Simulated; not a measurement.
The same calculation of C2H5B2NO, SMILES BOB(N)C#C as a Python script and as an input file (the DFT code, driven from Python).

`energy_c2h5b2no.py`:
```python
# -*- coding: utf-8 -*-
'''Single point of C2H5B2NO.'''

import dft as az

geometry_ang = [
    ('B', (2.1151, -0.0741, 0.2812)),
    ('O', (1.1991, -0.7792, -0.6178)),
    ('B', (-0.1508, -0.4598, -0.1472)),
    ('N', (-0.8342, -1.3682, 0.8669)),
    ('C', (-0.9254, 0.7132, -0.7745)),
    ('C', (-1.5314, 1.6321, -1.2652)),
    ('H', (2.533, -0.6153, 1.2456)),
    ('H', (2.4886, 1.0148, 0.0123)),
    ('H', (-1.7064, -1.7325, 0.4218)),
    ('H', (-1.1239, -0.7701, 1.673)),
    ('H', (-2.0636, 2.439, -1.6961)),
]
molecule = az.Crystal.molecule()
for symbol, xyz in geometry_ang:
    molecule = molecule.atom(symbol, xyz)

calc = (
    molecule.calculation()
    .basis(gaussian='def2-SVP')
    .functional('PBE', dispersion='d4')
)
data = calc.session().plan(threads=1).execute().report

print(f'E = {data["free_energy_ev"]:.6f} eV = {data["free_energy_ev"] / 27.211386246:.7f} Ha')
print('converged:', data['converged'], ' doubts:', data['published_state_doubts'] or 'none')

state = data['mean_field']['state']
print(f'mean field: {state["energy"]["hartree"]:.7f} Ha, <S^2> = {abs(state["spin_squared"]):.4f}, stability: {state.get("stability", {}).get("kind")}')
```

Running `python energy_c2h5b2no.py` prints:
```text
E = -7030.450543 eV = -258.3642921 Ha
converged: True  doubts: none
mean field: -258.3567498 Ha, <S^2> = 0.0000, stability: minimum
```

`input.yaml`:
```yaml
crystal:
  periodic: [false, false, false]
  atoms:
    - { symbol: B, position_ang: [2.1151, -0.0741, 0.2812] }
    - { symbol: O, position_ang: [1.1991, -0.7792, -0.6178] }
    - { symbol: B, position_ang: [-0.1508, -0.4598, -0.1472] }
    - { symbol: "N", position_ang: [-0.8342, -1.3682, 0.8669] }
    - { symbol: C, position_ang: [-0.9254, 0.7132, -0.7745] }
    - { symbol: C, position_ang: [-1.5314, 1.6321, -1.2652] }
    - { symbol: H, position_ang: [2.533, -0.6153, 1.2456] }
    - { symbol: H, position_ang: [2.4886, 1.0148, 0.0123] }
    - { symbol: H, position_ang: [-1.7064, -1.7325, 0.4218] }
    - { symbol: H, position_ang: [-1.1239, -0.7701, 1.673] }
    - { symbol: H, position_ang: [-2.0636, 2.439, -1.6961] }
basis:
  gaussian: { orbitals: def2-SVP }
hamiltonian:
  xc: pbe
  dispersion: d4
```

The program run on that file:
```console
$ dft run input.yaml --threads 1 --pin off --max-ram 4096MiB --backend cpu --events-out ev --progress --plain --runs-dir out
Engine: dft, x86_64-unknown-linux-gnu
Functional definition: PBE
  parameter kappa = 0.804
  parameter beta = 0.06672455060314922
  exchange = pbe_x(kappa = kappa, mu = beta*pi^2/3)
  correlation = pbe_c(beta = beta)
1229 factors; their error is unknown
mean field evaluation 1: about -7017.7923 eV, gradient 7.5e1 eV
mean field evaluation 2: about -6965.9255 eV, gradient 1.4e2 eV
mean field evaluation 4: about -7029.6777 eV, gradient 1.6e1 eV
mean field evaluation 8: about -7030.2879 eV, gradient 6.5e-1 eV
mean field evaluation 16: about -7030.2453 eV, gradient 3.8e-4 eV
mean field -7030.24526720 eV, -258.3567482983 hartree, gradient 4.0e-5 eV, S^2 0.000000; 0 other end points of the search recorded, 0 dependent functions left out
reference -7030.24530681 eV, -258.3567497540 hartree; 21, 21 occupied and 88, 88 virtual orbitals, 1229 factors
Total energy: -7030.45054319 eV, -258.3642920517 hartree
```

Notes:
- Total energies depend on the basis set; only differences at equal settings carry meaning.
- The geometry is a force-field or estimated start, not a minimum of this method, and the basis set is short of its limit.
- Hardware and time: 2.2 s on 1 thread of Intel(R) Xeon(R) Platinum 8488C (Sapphire Rapids), on a shared host, peak memory 0.2 GiB.

(A comment or docstring line of the script was reworded after the run, the code is as it ran; lines on the test bed's own set-up are left out of the output.)
